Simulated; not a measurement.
# GaB3Sb4: the cost of one run

Computed with an electronic-structure code (DFT PBE, scalar-relativistic, plane waves, PAW, unless a step's input says otherwise).

**1. The structure to begin with**

The structure is cubic, space group P-43m (No. 215). The conventional cell has a = 5.452 Å, b = 5.452 Å, c = 5.452 Å, α = 90.00°, β = 90.00°, γ = 90.00°. Ga (site symmetry -43m) has 4 Sb at 2.36 Å as nearest neighbours. B (site symmetry -42m) has 4 Sb at 2.36 Å as nearest neighbours. Around Sb (site symmetry 3m) lie 1 Ga at 2.36 Å and 3 B at 2.36 Å.

Structure file:

```cif
data_structure
_symmetry_space_group_name_H-M 'P-43m'
_symmetry_Int_Tables_number 215
_cell_length_a 5.4523
_cell_length_b 5.4523
_cell_length_c 5.4523
_cell_angle_alpha 90.000
_cell_angle_beta 90.000
_cell_angle_gamma 90.000
_cell_volume 162.09
loop_
_atom_site_label
_atom_site_type_symbol
_atom_site_symmetry_multiplicity
_atom_site_Wyckoff_symbol
_atom_site_fract_x
_atom_site_fract_y
_atom_site_fract_z
_atom_site_occupancy
Ga1 Ga 1 a 0.00000 0.00000 0.00000 1
B1 B 3 c 0.00000 0.50000 0.50000 1
Sb1 Sb 4 e 0.25000 0.25000 0.75000 1
```

The start is an ordering of an alloy on its end members' structure types: elements ordered on the sites of the GaSb type, B/Ga on Ga (P-43m, No. 215).

**2. A first look at the guess**

input.yaml

```yaml
crystal:
  lattice:
    - [5.45232166, 0.0, 0.0]
    - [0.0, 5.45232166, 0.0]
    - [0.0, 0.0, 5.45232166]
  atoms:
    - { symbol: Ga, position: [0.0, 0.0, 0.0] }
    - { symbol: B, position: [0.0, 0.5, 0.5] }
    - { symbol: B, position: [0.5, 0.0, 0.5] }
    - { symbol: B, position: [0.5, 0.5, 0.0] }
    - { symbol: Sb, position: [0.25, 0.25, 0.75] }
    - { symbol: Sb, position: [0.25, 0.75, 0.25] }
    - { symbol: Sb, position: [0.75, 0.25, 0.25] }
    - { symbol: Sb, position: [0.75, 0.75, 0.75] }
basis:
  ecutwfc: 420
kpoints:
  mp_grid: { grid: [4, 4, 4] }
hamiltonian:
  xc: pbe
scf:
  occupations: { method: gaussian, width: 0.1 }
  lower_state_search: "off"
output:
  forces: true
  stress: true
  eigenvalues: true
```

Run with:

```bash
> dft run input.yaml --threads 1 --pin off --max-ram 2560MiB --backend cpu --events-out ev --progress --plain --runs-dir out
```

**Question.** How long does this run take on 1 thread of Arm Neoverse V1, shared host, and how much memory does it need?

About 7 s, with a peak of 0.38 GiB.
